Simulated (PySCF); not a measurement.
# WO₄ (-2): NMR shieldings, spin-spin couplings, relativistic core levels

Aim: compute the NMR shieldings, spin-spin couplings, relativistic core levels of WO₄ (-2) (`[O]=[W](=[O])([O-])[O-]`).

Programs: PySCF 2.14.0, with routines of our own; each step states its level. All values are computed. Atoms count from 0.

### 1 The system as given

5 atoms, charge -2, multiplicity 1; geometry from: GFN2-xTB.

### 2 Optimising the geometry at PBE0-D3(BJ)/def2-SVP

Job settings and geometry (Å):

```
{"job": {"xc": "PBE0", "basis": "def2-SVP", "d3": "d3bj", "grid": 1, "maxiter": 30, "shake": 0.01, "kind": "geom"}, "charge": -2, "multiplicity": 1}
O     -0.419260    -1.442110    -0.980140
W     -0.003860    -0.004230    -0.005410
O     -1.237980     0.242520     1.259780
O      0.104170     1.444790    -1.046320
O      1.590490    -0.274950     0.734200
```

Launch:

```sh
$ OMP_NUM_THREADS=1 python heavy_run.py task.json out
```

This one command runs all jobs of the session in turn.

Log:

```text
step   0  E = -367.56313235  max force = 0.009326
step   1  E = -367.56319692  max force = 0.009822
step   2  E = -367.56355588  max force = 0.003810
step   3  E = -367.56363232  max force = 0.000703
step   4  E = -367.56363720  max force = 0.000336
optimisation converged
```

Wall time 18 s (1 thread of Intel Xeon Platinum 8488C, shared host); peak memory 0.37 GiB.

Relaxation path:

```
step  energy from step 0 (eV)  largest force component (eV/Å)
   0                   0.0000                          0.4796
   1                  -0.0018                          0.5051
   2                  -0.0115                          0.1959
   3                  -0.0136                          0.0361
   4                  -0.0137                          0.0173
```

Distances of close pairs at the start and the end, largest changes first:

```
 bond  before (Å)  after (Å)  change (Å)
W1–O4       1.778      1.793      +0.014
W1–O2       1.785      1.792      +0.008
O0–W1       1.786      1.792      +0.006
W1–O3       1.787      1.792      +0.005
```

The end geometry stands in the next job.

```csv
at the end point,value
point group (found at 0.08 Å tolerance),Td
"rotational constants (GHz, main isotopes)","3.692, 3.690, 3.685"
```

### 3 NMR shieldings: PBE0/pcJ-1 W:dyall-v2z, spin–orbit

Job settings and geometry (Å):

```
{"job": {"kind": "hnmr", "xc": "PBE0", "basis": {"default": "pcJ-1", "W": "dyall-v2z"}, "rel": "so"}, "charge": -2, "multiplicity": 1}
O     -0.513798    -1.594211    -1.299966
W     -0.040896    -0.167455    -0.324163
O     -1.250408     0.094991     0.972003
O      0.027350     1.282136    -1.375366
O      1.570706    -0.451701     0.407436
```

With the program's defaults for keys left out, this is: PBE0/pcJ-1 W:dyall-v2z GIAO NMR shielding, X2C with spin-orbit coupling, screened-nuclear two-electron part, Gaussian nuclei, gas phase.

Log:

```text
spin-free SCF
coarse grid: 29656 points
cycle   1  E = -16442.6925905200  dE =  4.772e-01  |g| = 3.645e+00  |ddm| = 2.405e+00
cycle   2  E = -16430.2936336373  dE =  1.240e+01  |g| = 1.061e+01  |ddm| = 7.318e+00
cycle   3  E = -16444.3212473925  dE = -1.403e+01  |g| = 9.720e-01  |ddm| = 5.834e+00
cycle   4  E = -16444.4422598685  dE = -1.210e-01  |g| = 5.940e-01  |ddm| = 7.818e-01
cycle   5  E = -16444.4661072301  dE = -2.385e-02  |g| = 2.177e-01  |ddm| = 2.542e-01
cycle   6  E = -16444.4750094981  dE = -8.902e-03  |g| = 2.966e-02  |ddm| = 1.270e-01
cycle   7  E = -16444.4751184548  dE = -1.090e-04  |g| = 1.442e-02  |ddm| = 1.582e-02
cycle   8  E = -16444.4751547532  dE = -3.630e-05  |g| = 3.744e-03  |ddm| = 9.225e-03
cycle   9  E = -16444.4751572447  dE = -2.491e-06  |g| = 4.338e-04  |ddm| = 1.995e-03
final grid: 60424 points
cycle  10  E = -16444.4758774936  dE = -5.240e-05  |g| = 3.754e-02  |ddm| = 1.294e-03
cycle  11  E = -16444.4758759615  dE =  1.532e-06  |g| = 3.740e-03  |ddm| = 2.288e-03
cycle  12  E = -16444.4758652462  dE =  1.072e-05  |g| = 1.018e-02  |ddm| = 5.962e-03
cycle  13  E = -16444.4758777354  dE = -1.249e-05  |g| = 1.792e-04  |ddm| = 4.207e-03
cycle  14  E = -16444.4758777413  dE = -5.897e-09  |g| = 1.143e-05  |ddm| = 1.087e-04
converged SCF energy = -16444.4758777413
two-component SCF
cycle   1  E = -16437.1687259399  dE = -1.644e+04  |FDS-SDF| = 4.286e+02
cycle   2  E = -16456.4317495391  dE = -1.926e+01  |FDS-SDF| = 1.365e+00
cycle   3  E = -16456.4353109774  dE = -3.561e-03  |FDS-SDF| = 1.115e-01
cycle   4  E = -16456.4349760760  dE =  3.349e-04  |FDS-SDF| = 1.470e-01
cycle   5  E = -16456.4355863486  dE = -6.103e-04  |FDS-SDF| = 2.205e-02
cycle   6  E = -16456.4356204330  dE = -3.408e-05  |FDS-SDF| = 9.923e-03
cycle   7  E = -16456.4356383238  dE = -1.789e-05  |FDS-SDF| = 1.429e-03
cycle   8  E = -16456.4356398517  dE = -1.528e-06  |FDS-SDF| = 4.972e-04
cycle   9  E = -16456.4356399275  dE = -7.579e-08  |FDS-SDF| = 1.464e-04
cycle  10  E = -16456.4356399348  dE = -7.221e-09  |FDS-SDF| = 2.733e-05
converged, E = -16456.4356399348

Field gradients (au) and densities at the nuclei (bohr^-3)
atom        Vxx        Vyy        Vzz        centre      nuclear mean
  0 O     -0.0367    -0.0386     0.0753        311.269        311.259
  1 W     -0.0126    -0.0204     0.0330    1428098.474    1324002.694
  2 O     -0.0373    -0.0392     0.0765        311.270        311.259
  3 O     -0.0369    -0.0385     0.0754        311.270        311.259
  4 O     -0.0365    -0.0392     0.0757        311.269        311.259
without picture change
  1 W                            0.0379                   3648671.394

Core orbital energies (eV)
atom   shell        mean    spread
  1 W  1s       -69392.283   0.000
  1 W  2s       -12002.287   0.000
  1 W  3s        -2772.592   0.000
  1 W  4s         -572.391   0.000
  1 W  5s          -72.914   0.000
  1 W  2p1/2    -11471.468   0.000
  1 W  2p3/2    -10122.293   0.000
  1 W  3p1/2     -2536.567   0.000
  1 W  3p3/2     -2243.054   0.000
  1 W  4p1/2      -474.146   0.000
  1 W  4p3/2      -405.835   0.000
  1 W  5p1/2       -43.176   0.000
  1 W  5p3/2       -33.325   0.001
  1 W  3d3/2     -1847.057   0.000
  1 W  3d5/2     -1783.496   0.001
  1 W  4d3/2      -244.402   0.000
  1 W  4d5/2      -231.661   0.005
  1 W  4f5/2       -28.359   0.004
  1 W  4f7/2       -26.087   0.010

vertical triplet (scalar unrestricted SCF): 5.388 eV

Shielding tensors (ppm)
atom      isotropic    diamagn.    paramagn.     s11        s22        s33       span
  0 O      -153.82      413.52     -567.34    -269.67    -268.41      76.63     346.29
  1 W      4442.56     7761.73    -3319.17    4436.59    4443.09    4448.00      11.41
  2 O      -153.79      413.78     -567.58    -269.55    -268.39      76.56     346.12
  3 O      -153.84      413.65     -567.50    -269.54    -268.60      76.61     346.15
  4 O      -153.77      413.74     -567.51    -269.86    -268.08      76.63     346.49
```

It took 5.4 min on 1 thread of Intel Xeon Platinum 8488C, shared host; peak memory 1.7 GiB.

Key values:

| quantity | value |
| --- | --- |
| energy from spin-orbit coupling | -11.9598 Eh |

### 4 Spin-spin couplings: PBE0/pcJ-1 W:dyall-v2z, spin–orbit

Job settings and geometry (Å):

```
{"job": {"kind": "hj", "xc": "PBE0", "basis": {"default": "pcJ-1", "W": "dyall-v2z"}, "rel": "so", "atoms": [1]}, "charge": -2, "multiplicity": 1}
O     -0.513798    -1.594211    -1.299966
W     -0.040896    -0.167455    -0.324163
O     -1.250408     0.094991     0.972003
O      0.027350     1.282136    -1.375366
O      1.570706    -0.451701     0.407436
```

Level: PBE0/pcJ-1 W:dyall-v2z indirect spin-spin coupling, X2C with spin-orbit coupling, screened-nuclear two-electron part, Gaussian nuclei, gas phase.

Log:

```text
spin-free SCF
coarse grid: 29656 points
cycle   1  E = -16442.6925905200  dE =  4.772e-01  |g| = 3.645e+00  |ddm| = 2.405e+00
cycle   2  E = -16430.2936336373  dE =  1.240e+01  |g| = 1.061e+01  |ddm| = 7.318e+00
cycle   3  E = -16444.3212473925  dE = -1.403e+01  |g| = 9.720e-01  |ddm| = 5.834e+00
cycle   4  E = -16444.4422598685  dE = -1.210e-01  |g| = 5.940e-01  |ddm| = 7.818e-01
cycle   5  E = -16444.4661072301  dE = -2.385e-02  |g| = 2.177e-01  |ddm| = 2.542e-01
cycle   6  E = -16444.4750094981  dE = -8.902e-03  |g| = 2.966e-02  |ddm| = 1.270e-01
cycle   7  E = -16444.4751184548  dE = -1.090e-04  |g| = 1.442e-02  |ddm| = 1.582e-02
cycle   8  E = -16444.4751547532  dE = -3.630e-05  |g| = 3.744e-03  |ddm| = 9.225e-03
cycle   9  E = -16444.4751572447  dE = -2.491e-06  |g| = 4.338e-04  |ddm| = 1.995e-03
final grid: 60424 points
cycle  10  E = -16444.4758774936  dE = -5.240e-05  |g| = 3.754e-02  |ddm| = 1.294e-03
cycle  11  E = -16444.4758759615  dE =  1.532e-06  |g| = 3.740e-03  |ddm| = 2.288e-03
cycle  12  E = -16444.4758652462  dE =  1.072e-05  |g| = 1.018e-02  |ddm| = 5.962e-03
cycle  13  E = -16444.4758777354  dE = -1.249e-05  |g| = 1.792e-04  |ddm| = 4.207e-03
cycle  14  E = -16444.4758777413  dE = -5.897e-09  |g| = 1.143e-05  |ddm| = 1.087e-04
converged SCF energy = -16444.4758777413
two-component SCF
cycle   1  E = -16437.1687259399  dE = -1.644e+04  |FDS-SDF| = 4.286e+02
cycle   2  E = -16456.4317495391  dE = -1.926e+01  |FDS-SDF| = 1.365e+00
cycle   3  E = -16456.4353109774  dE = -3.561e-03  |FDS-SDF| = 1.115e-01
cycle   4  E = -16456.4349760760  dE =  3.349e-04  |FDS-SDF| = 1.470e-01
cycle   5  E = -16456.4355863486  dE = -6.103e-04  |FDS-SDF| = 2.205e-02
cycle   6  E = -16456.4356204330  dE = -3.408e-05  |FDS-SDF| = 9.923e-03
cycle   7  E = -16456.4356383238  dE = -1.789e-05  |FDS-SDF| = 1.429e-03
cycle   8  E = -16456.4356398517  dE = -1.528e-06  |FDS-SDF| = 4.972e-04
cycle   9  E = -16456.4356399275  dE = -7.579e-08  |FDS-SDF| = 1.464e-04
cycle  10  E = -16456.4356399348  dE = -7.221e-09  |FDS-SDF| = 2.733e-05
converged, E = -16456.4356399348

Indirect spin-spin couplings
  i        j     bonds      J/Hz   K/1e19 T2/J   anisotropy/Hz
  1 183W    0  17O    1      -36.13      525.94      -170.2
  1 183W    2  17O    1      -36.13      525.86      -170.2
  1 183W    3  17O    1      -36.19      526.72      -170.2
  1 183W    4  17O    1      -35.95      523.25      -170.1
```

It took 2.9 min on 1 thread of Intel Xeon Platinum 8488C, shared host; peak memory 1.2 GiB.

Key values:

```
                       quantity        value
energy from spin-orbit coupling  -11.9598 Eh
```

### 5 Relativistic core levels: PBE0/pcJ-1 W:dyall-v2z, spin–orbit

Job settings and geometry (Å):

```
{"job": {"kind": "hxps", "xc": "PBE0", "basis": {"default": "pcJ-1", "W": "dyall-v2z"}, "rel": "so", "holes": [[1, "4f"], [1, "4d"]]}, "charge": -2, "multiplicity": 1}
O     -0.513798    -1.594211    -1.299966
W     -0.040896    -0.167455    -0.324163
O     -1.250408     0.094991     0.972003
O      0.027350     1.282136    -1.375366
O      1.570706    -0.451701     0.407436
```

Method: PBE0/pcJ-1 W:dyall-v2z core ionisation, delta-SCF with one localised hole, X2C with spin-orbit coupling, screened-nuclear two-electron part, Gaussian nuclei, gas phase.

Log:

```text
spin-free SCF
coarse grid: 29656 points
cycle   1  E = -16442.6925905200  dE =  4.772e-01  |g| = 3.645e+00  |ddm| = 2.405e+00
cycle   2  E = -16430.2936336373  dE =  1.240e+01  |g| = 1.061e+01  |ddm| = 7.318e+00
cycle   3  E = -16444.3212473925  dE = -1.403e+01  |g| = 9.720e-01  |ddm| = 5.834e+00
cycle   4  E = -16444.4422598685  dE = -1.210e-01  |g| = 5.940e-01  |ddm| = 7.818e-01
cycle   5  E = -16444.4661072301  dE = -2.385e-02  |g| = 2.177e-01  |ddm| = 2.542e-01
cycle   6  E = -16444.4750094981  dE = -8.902e-03  |g| = 2.966e-02  |ddm| = 1.270e-01
cycle   7  E = -16444.4751184548  dE = -1.090e-04  |g| = 1.442e-02  |ddm| = 1.582e-02
cycle   8  E = -16444.4751547532  dE = -3.630e-05  |g| = 3.744e-03  |ddm| = 9.225e-03
cycle   9  E = -16444.4751572447  dE = -2.491e-06  |g| = 4.338e-04  |ddm| = 1.995e-03
final grid: 60424 points
cycle  10  E = -16444.4758774936  dE = -5.240e-05  |g| = 3.754e-02  |ddm| = 1.294e-03
cycle  11  E = -16444.4758759615  dE =  1.532e-06  |g| = 3.740e-03  |ddm| = 2.288e-03
cycle  12  E = -16444.4758652462  dE =  1.072e-05  |g| = 1.018e-02  |ddm| = 5.962e-03
cycle  13  E = -16444.4758777354  dE = -1.249e-05  |g| = 1.792e-04  |ddm| = 4.207e-03
cycle  14  E = -16444.4758777413  dE = -5.897e-09  |g| = 1.143e-05  |ddm| = 1.087e-04
converged SCF energy = -16444.4758777413
two-component SCF
cycle   1  E = -16437.1687259399  dE = -1.644e+04  |FDS-SDF| = 4.286e+02
cycle   2  E = -16456.4317495391  dE = -1.926e+01  |FDS-SDF| = 1.365e+00
cycle   3  E = -16456.4353109774  dE = -3.561e-03  |FDS-SDF| = 1.115e-01
cycle   4  E = -16456.4349760760  dE =  3.349e-04  |FDS-SDF| = 1.470e-01
cycle   5  E = -16456.4355863486  dE = -6.103e-04  |FDS-SDF| = 2.205e-02
cycle   6  E = -16456.4356204330  dE = -3.408e-05  |FDS-SDF| = 9.923e-03
cycle   7  E = -16456.4356383238  dE = -1.789e-05  |FDS-SDF| = 1.429e-03
cycle   8  E = -16456.4356398517  dE = -1.528e-06  |FDS-SDF| = 4.972e-04
cycle   9  E = -16456.4356399275  dE = -7.579e-08  |FDS-SDF| = 1.464e-04
cycle  10  E = -16456.4356399348  dE = -7.221e-09  |FDS-SDF| = 2.733e-05
converged, E = -16456.4356399348

Field gradients (au) and densities at the nuclei (bohr^-3)
atom        Vxx        Vyy        Vzz        centre      nuclear mean
  0 O     -0.0367    -0.0386     0.0753        311.269        311.259
  1 W     -0.0126    -0.0204     0.0330    1428098.474    1324002.694
  2 O     -0.0373    -0.0392     0.0765        311.270        311.259
  3 O     -0.0369    -0.0385     0.0754        311.270        311.259
  4 O     -0.0365    -0.0392     0.0757        311.269        311.259
without picture change
  1 W                            0.0379                   3648671.394

Core orbital energies (eV)
atom   shell        mean    spread
  1 W  1s       -69392.283   0.000
  1 W  2s       -12002.287   0.000
  1 W  3s        -2772.592   0.000
  1 W  4s         -572.391   0.000
  1 W  5s          -72.914   0.000
  1 W  2p1/2    -11471.468   0.000
  1 W  2p3/2    -10122.293   0.000
  1 W  3p1/2     -2536.567   0.000
  1 W  3p3/2     -2243.054   0.000
  1 W  4p1/2      -474.146   0.000
  1 W  4p3/2      -405.835   0.000
  1 W  5p1/2       -43.176   0.000
  1 W  5p3/2       -33.325   0.001
  1 W  3d3/2     -1847.057   0.000
  1 W  3d5/2     -1783.496   0.001
  1 W  4d3/2      -244.402   0.000
  1 W  4d5/2      -231.661   0.005
  1 W  4f5/2       -28.359   0.004
  1 W  4f7/2       -26.087   0.010

hole in 4f7/2 of atom 1
cycle   1  E = -16454.9014449139  dE = -1.645e+04  |FDS-SDF| = 2.836e+00
cycle   2  E = -16453.2653101553  dE =  1.636e+00  |FDS-SDF| = 5.743e+00
cycle   3  E = -16455.4520363977  dE = -2.187e+00  |FDS-SDF| = 1.274e+00
cycle   4  E = -16455.3768030385  dE =  7.523e-02  |FDS-SDF| = 3.806e-01
cycle   5  E = -16455.3376173014  dE =  3.919e-02  |FDS-SDF| = 3.801e-01
cycle   6  E = -16455.3376773096  dE = -6.001e-05  |FDS-SDF| = 2.641e-01
cycle   7  E = -16455.3453403502  dE = -7.663e-03  |FDS-SDF| = 1.140e-01
cycle   8  E = -16455.3452641507  dE =  7.620e-05  |FDS-SDF| = 8.184e-02
cycle   9  E = -16455.3432578920  dE =  2.006e-03  |FDS-SDF| = 6.601e-02
cycle  10  E = -16455.3405092551  dE =  2.749e-03  |FDS-SDF| = 4.038e-02
cycle  11  E = -16455.3410812512  dE = -5.720e-04  |FDS-SDF| = 3.321e-02
...
cycle  25  E = -16455.3402874827  dE = -1.304e-06  |FDS-SDF| = 1.462e-03
cycle  26  E = -16455.3402872717  dE =  2.110e-07  |FDS-SDF| = 1.338e-03
cycle  27  E = -16455.3402867272  dE =  5.445e-07  |FDS-SDF| = 1.048e-03
cycle  28  E = -16455.3402869348  dE = -2.076e-07  |FDS-SDF| = 1.113e-03
cycle  29  E = -16455.3402867631  dE =  1.717e-07  |FDS-SDF| = 9.806e-04
cycle  30  E = -16455.3402863366  dE =  4.265e-07  |FDS-SDF| = 6.405e-04
cycle  31  E = -16455.3402862815  dE =  5.508e-08  |FDS-SDF| = 5.895e-04
cycle  32  E = -16455.3402862256  dE =  5.596e-08  |FDS-SDF| = 5.094e-04
cycle  33  E = -16455.3402861212  dE =  1.043e-07  |FDS-SDF| = 3.232e-04
cycle  34  E = -16455.3402861058  dE =  1.541e-08  |FDS-SDF| = 2.807e-04
converged, E = -16455.3402861058
hole in 4d5/2 of atom 1
cycle   1  E = -16447.2676982912  dE = -1.645e+04  |FDS-SDF| = 3.302e+00
cycle   2  E = -16445.3776203690  dE =  1.890e+00  |FDS-SDF| = 6.474e+00
cycle   3  E = -16447.6492424781  dE = -2.272e+00  |FDS-SDF| = 8.856e-01
cycle   4  E = -16447.7537178809  dE = -1.045e-01  |FDS-SDF| = 3.973e-01
cycle   5  E = -16447.7759917262  dE = -2.227e-02  |FDS-SDF| = 1.391e-02
cycle   6  E = -16447.7760172211  dE = -2.549e-05  |FDS-SDF| = 4.497e-03
cycle   7  E = -16447.7760191398  dE = -1.919e-06  |FDS-SDF| = 5.387e-03
cycle   8  E = -16447.7760253097  dE = -6.170e-06  |FDS-SDF| = 1.034e-03
cycle   9  E = -16447.7760261404  dE = -8.307e-07  |FDS-SDF| = 4.816e-04
cycle  10  E = -16447.7760263109  dE = -1.705e-07  |FDS-SDF| = 1.723e-04
cycle  11  E = -16447.7760263578  dE = -4.694e-08  |FDS-SDF| = 9.512e-05
converged, E = -16447.7760263578

Core binding energies (eV)
atom   line    delta-SCF   -orbital   splitting
  1 W  4f7/2      29.808      26.09     2.272
  1 W  4d5/2     235.639     231.66    12.741
```

Run time: 6.4 min. Hardware: 1 thread of Intel Xeon Platinum 8488C, shared host; peak memory 1.4 GiB.

In short:

```
                       quantity        value
energy from spin-orbit coupling  -11.9598 Eh
```

### 6 NMR shieldings: PBE0/pcJ-1 W:dyall-v2z, non-relativistic

Job settings and geometry (Å):

```
{"job": {"kind": "hnmr", "xc": "PBE0", "basis": {"default": "pcJ-1", "W": "dyall-v2z"}, "rel": "nr"}, "charge": -2, "multiplicity": 1}
O     -0.513798    -1.594211    -1.299966
W     -0.040896    -0.167455    -0.324163
O     -1.250408     0.094991     0.972003
O      0.027350     1.282136    -1.375366
O      1.570706    -0.451701     0.407436
```

Method: PBE0/pcJ-1 W:dyall-v2z GIAO NMR shielding, non-relativistic, Gaussian nuclei, gas phase.

Log:

```text
non-relativistic SCF
coarse grid: 29656 points
cycle   1  E = -15587.3406393304  dE = -2.113e+03  |g| = 2.777e+01  |ddm| = 6.568e+00
cycle   2  E = -15568.3247940704  dE =  1.902e+01  |g| = 1.976e+01  |ddm| = 8.955e+00
cycle   3  E = -15395.1161441976  dE =  1.732e+02  |g| = 3.618e+01  |ddm| = 5.357e+01
cycle   4  E = -15589.1821573046  dE = -1.941e+02  |g| = 6.447e+00  |ddm| = 5.292e+01
cycle   5  E = -15575.4678916604  dE =  1.371e+01  |g| = 1.002e+01  |ddm| = 7.212e+00
cycle   6  E = -15591.3437041166  dE = -1.588e+01  |g| = 1.655e+00  |ddm| = 6.575e+00
cycle   7  E = -15591.4194664721  dE = -7.576e-02  |g| = 1.512e+00  |ddm| = 1.104e+00
cycle   8  E = -15591.5895177158  dE = -1.701e-01  |g| = 1.068e+00  |ddm| = 6.753e-01
cycle   9  E = -15591.6809302735  dE = -9.141e-02  |g| = 6.333e-01  |ddm| = 4.903e-01
cycle  10  E = -15591.7103497651  dE = -2.942e-02  |g| = 7.601e-02  |ddm| = 2.337e-01
cycle  11  E = -15591.7110335000  dE = -6.837e-04  |g| = 2.834e-02  |ddm| = 3.923e-02
cycle  12  E = -15591.7111693125  dE = -1.358e-04  |g| = 7.411e-03  |ddm| = 1.777e-02
cycle  13  E = -15591.7111796038  dE = -1.029e-05  |g| = 1.038e-03  |ddm| = 4.212e-03
cycle  14  E = -15591.7111797784  dE = -1.746e-07  |g| = 2.916e-04  |ddm| = 5.630e-04
final grid: 60424 points
cycle  15  E = -15591.7111555151  dE = -1.176e-07  |g| = 2.189e-03  |ddm| = 8.543e-04
cycle  16  E = -15591.7111547782  dE =  7.369e-07  |g| = 2.257e-03  |ddm| = 1.462e-03
cycle  17  E = -15591.7111549547  dE = -1.765e-07  |g| = 1.972e-03  |ddm| = 2.045e-03
cycle  18  E = -15591.7111556185  dE = -6.637e-07  |g| = 1.160e-04  |ddm| = 9.918e-04
cycle  19  E = -15591.7111556195  dE = -1.059e-09  |g| = 2.957e-05  |ddm| = 4.961e-05
converged SCF energy = -15591.7111556195
check of the scalar solution
cycle   1  E = -15591.7111556195  dE = -1.559e+04  |FDS-SDF| = 2.957e-05
cycle   2  E = -15591.7111556192  dE =  3.602e-10  |FDS-SDF| = 6.317e-05
converged, E = -15591.7111556192

Field gradients (au) and densities at the nuclei (bohr^-3)
atom        Vxx        Vyy        Vzz        centre      nuclear mean
  0 O     -0.0239    -0.0260     0.0498        308.730        308.717
  1 W     -0.0087    -0.0148     0.0235     286048.742     284410.739
  2 O     -0.0245    -0.0262     0.0507        308.730        308.717
  3 O     -0.0241    -0.0258     0.0499        308.730        308.717
  4 O     -0.0237    -0.0265     0.0501        308.730        308.717

Core orbital energies (eV)
atom   shell        mean    spread
  1 W  1s       -63870.255   0.000
  1 W  2s       -10523.985   0.000
  1 W  3s        -2408.628   0.000
  1 W  4s         -481.806   0.000
  1 W  5s          -57.838   0.000
  1 W  2p       -10083.610   0.000
  1 W  3p        -2204.200   0.000
  1 W  4p         -395.944   0.000
  1 W  5p          -32.562   0.002
  1 W  3d        -1824.176   0.001
  1 W  4d         -239.607   0.008
  1 W  4f          -34.829   0.011

Shielding tensors (ppm)
atom      isotropic    diamagn.    paramagn.     s11        s22        s33       span
  0 O      -242.23      417.19     -659.41    -334.89    -333.29     -58.50     276.39
  1 W       474.84     8725.73    -8250.89     471.36     474.40     478.77       7.41
  2 O      -242.19      417.31     -659.50    -334.63    -333.39     -58.55     276.08
  3 O      -242.24      417.25     -659.49    -334.68    -333.52     -58.51     276.17
  4 O      -242.19      417.30     -659.49    -335.09    -332.93     -58.54     276.54
```

Run time: 70 s. Hardware: 1 thread of Intel Xeon Platinum 8488C, shared host; peak memory 1.3 GiB.

(Continued in part 2 of 2.)
